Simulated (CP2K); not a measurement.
**PM6 run of C2H4ClSi (SMILES C=C[SiH]Cl)**

What is the vertical doublet–quartet gap of C2H4ClSi at PM6? 

The calculation is run with CP2K 2026.2.

7 further runs of the same task are left out: 4 that didn't finish, 3 set aside as unsound or not needed. Runs told in other sessions of the task aren't counted.

## 1. The structure to begin with

C2H4ClSi has 8 atoms, charge 0, and is taken as a doublet. As SMILES, `C=C[SiH]Cl`. The shape is that of a PBE0-D4/def2-TZVP optimisation.

Bond lengths: C1–C2 1.335 Å, C2–Si3 1.841 Å, Si3–Cl4 2.059 Å, C1–H5 1.087 Å, C1–H6 1.086 Å, C2–H7 1.088 Å, Si3–H8 1.489 Å. Angles: C1–C2–Si3 122.0°, C2–Si3–Cl4 111.3°, C1–C2–H7 119.1°, Si3–C2–H7 118.7°, C2–C1–H5 121.9°, C2–C1–H6 122.0°, C2–Si3–H8 111.0°, Cl4–Si3–H8 109.0°, H5–C1–H6 116.1°.

## 2. The energy at PM6

qs.inp reads:

```
&GLOBAL
   PROJECT qs
   RUN_TYPE ENERGY
   PRINT_LEVEL MEDIUM
&END GLOBAL
&FORCE_EVAL
   METHOD QS
   &DFT
      MULTIPLICITY 2
      SPIN_POLARIZED T
      &QS
         METHOD PM6
         EPS_DEFAULT 1.0E-10
         &SE
            &COULOMB
               CUTOFF [angstrom] 50
               RC_RANGE [angstrom] 0
            &END COULOMB
            &EXCHANGE
               CUTOFF [angstrom] 50
               RC_RANGE [angstrom] 0
            &END EXCHANGE
         &END SE
      &END QS
      &POISSON
         PERIODIC NONE
         POISSON_SOLVER ANALYTIC
      &END POISSON
      &SCF
         SCF_GUESS ATOMIC
         EPS_SCF 1.0E-06
         MAX_SCF 30
         &OT
            MINIMIZER DIIS
            PRECONDITIONER FULL_ALL
         &END OT
         &OUTER_SCF
            EPS_SCF 1.0E-06
            MAX_SCF 10
         &END OUTER_SCF
      &END SCF
      &PRINT
         &MOMENTS
            PERIODIC F
            REFERENCE COM
            MAX_MOMENT 1
         &END MOMENTS
         &MO_CUBES
            NLUMO 1
            NHOMO -1
            WRITE_CUBE F
         &END MO_CUBES
         &HIRSHFELD OFF
         &END HIRSHFELD
      &END PRINT
   &END DFT
   &SUBSYS
      &CELL
         ABC 15.7 16.3 14
         PERIODIC NONE
      &END CELL
      &COORD
         C      0.647000     1.027000    -0.659700
         C      0.628500    -0.066700     0.105400
         Si    -0.903600    -0.642600     0.947100
         Cl    -1.031600    -2.697900     0.941300
         H     -0.256900     1.588200    -0.880600
         H      1.563900     1.404900    -1.102500
         H      1.561300    -0.591000     0.301600
         H     -2.116300    -0.079100     0.291500
      &END COORD
      &TOPOLOGY
         &CENTER_COORDINATES
         &END CENTER_COORDINATES
      &END TOPOLOGY
   &END SUBSYS
&END FORCE_EVAL
```

Command:

```sh
$ OMP_NUM_THREADS=1 cp2k.psmp qs.inp > qs.out
```

The log of the run:

```text
CP2K| version string:                                       CP2K version 2026.2
[...]
 GLOBAL| Method name                                                        CP2K
[...]
 GLOBAL| Run type                                                         ENERGY
[...]
                             - Atoms:                                          8
[...]
                             - Spherical basis functions:                     30
[...]
 Number of electrons:                                                         12
[...]
     1 OT DIIS     0.15E+00    0.0     0.13020418       -19.4111337015 -1.94E+01
[...]
    19 OT DIIS     0.15E+00    0.0     0.00000096       -22.9984018666 -1.43E-10
  *** SCF run converged in    19 steps ***
  Core-core repulsion energy [eV]:                           1096.16043957960096
  Core Hamiltonian energy [eV]:                              -984.27060695356317
  Two-electron integral energy [eV]:                        -1475.41634781282414
  Electronic energy [eV]:                                   -1721.97878085997536
  Total energy [eV]:                                         -625.81834128037417
  Atomic reference energy [eV]:                               626.54440356137366
  Heat of formation [kcal/mol]:                                16.74339528650373
[...]
 SE_DIPOLE| Moment [Debye]         -0.54458954      -2.27568229       0.82013699
 SE_DIPOLE| Derivative [a.u.]       0.00000000       0.00000000       0.00000000
 *** WARNING in qs_scf_post_se.F:140 :: Printing of MO cube files not ***
 *** implemented for Semi-Empirical method.                           ***
 ENERGY| Total FORCE_EVAL ( QS ) energy [hartree]            -22.998401866636041
[...]
```

Wall time 1.1 s (1 thread of Arm Neoverse V1, shared host); peak memory 0.14 GiB.

## 3. The quartet

run.inp reads:

```
&GLOBAL
    PROJECT run
    RUN_TYPE ENERGY
    PRINT_LEVEL MEDIUM
&END GLOBAL

&FORCE_EVAL
    METHOD Quickstep
    &DFT
        MULTIPLICITY 4
        LSD T
        # Quickstep
        &QS
            METHOD PM6
            EPS_DEFAULT 1.0E-10
            &SE
                &COULOMB
                    CUTOFF [angstrom] 50
                    RC_RANGE [angstrom] 0
                &END COULOMB
                &EXCHANGE
                    CUTOFF [angstrom] 50
                    RC_RANGE [angstrom] 0
                &END EXCHANGE
            &END SE
        &END QS
        # cluster boundary conditions
        &POISSON
            PERIODIC NONE
            POISSON_SOLVER ANALYTIC
        &END POISSON
        # SCF settings
        &SCF
            SCF_GUESS ATOMIC
            EPS_SCF 1.0E-06
            MAX_SCF 30
            &OT
                MINIMIZER DIIS
                PRECONDITIONER FULL_ALL
            &END OT
            &OUTER_SCF
                EPS_SCF 1.0E-06
                MAX_SCF 10
            &END OUTER_SCF
        &END SCF
        # extra output
        &PRINT
            &MOMENTS
                PERIODIC F
                REFERENCE COM
                MAX_MOMENT 1
            &END MOMENTS
            &MO_CUBES
                NLUMO 1
                NHOMO -1
                WRITE_CUBE F
            &END MO_CUBES
            &HIRSHFELD OFF
            &END HIRSHFELD
        &END PRINT
    &END DFT
    # atoms, cell and kinds
    &SUBSYS
        &CELL
            ABC 15.7 16.3 14
            PERIODIC NONE
        &END CELL
        &COORD
            C      0.647000     1.027000    -0.659700
            C      0.628500    -0.066700     0.105400
            Si    -0.903600    -0.642600     0.947100
            Cl    -1.031600    -2.697900     0.941300
            H     -0.256900     1.588200    -0.880600
            H      1.563900     1.404900    -1.102500
            H      1.561300    -0.591000     0.301600
            H     -2.116300    -0.079100     0.291500
        &END COORD
        &TOPOLOGY
            &CENTER_COORDINATES
            &END CENTER_COORDINATES
        &END TOPOLOGY
    &END SUBSYS
&END FORCE_EVAL
```

Command:

```sh
$ OMP_NUM_THREADS=1 cp2k.psmp -i run.inp > run.out 2>&1
```

The log of the run:

```text
CP2K| version string:                                       CP2K version 2026.2
[...]
 GLOBAL| Method name                                                        CP2K
[...]
 GLOBAL| Run type                                                         ENERGY
[...]
                             - Atoms:                                          8
[...]
                             - Spherical basis functions:                     30
[...]
 Number of electrons:                                                         13
[...]
     1 OT DIIS     0.15E+00    0.0     0.12401737       -19.4767039496 -1.95E+01
[...]
     8 OT DIIS     0.15E+00    0.0     0.00000093       -22.9041486362 -2.85E-09
  *** SCF run converged in     8 steps ***
  Core-core repulsion energy [eV]:                           1096.16043957960096
  Core Hamiltonian energy [eV]:                              -980.95038938958282
  Two-electron integral energy [eV]:                        -1476.92726127451374
  Electronic energy [eV]:                                   -1719.41402002683981
  Total energy [eV]:                                         -623.25358044723862
  Atomic reference energy [eV]:                               626.54440356137366
  Heat of formation [kcal/mol]:                                75.88818984243727
[...]
 SE_DIPOLE| Moment [Debye]         -0.52127675      -1.93185847       0.63446309
 SE_DIPOLE| Derivative [a.u.]       0.00000000       0.00000000       0.00000000
 *** WARNING in qs_scf_post_se.F:140 :: Printing of MO cube files not ***
 *** implemented for Semi-Empirical method.                           ***
 ENERGY| Total FORCE_EVAL ( QS ) energy [hartree]            -22.904148636199267
[...]
```

Run time: 1.9 s. Hardware: 1 thread of Arm Neoverse V1, shared host; peak memory 0.14 GiB.

## 4. Outcome

Level: PM6.

| quantity | value |
| --- | --- |
| doublet: total energy | -22.99840 Eh |
| doublet: dipole moment | 2.48 D |
| doublet: heat of formation | 16.7 kcal/mol |
| quartet: total energy | -22.90415 Eh |
| quartet: dipole moment | 2.10 D |
| quartet: heat of formation | 75.9 kcal/mol |
| vertical energy of the quartet above the doublet | 2.565 eV |

What this shows: At this shape the quartet lies 2.56 eV (247 kJ/mol) above the doublet.
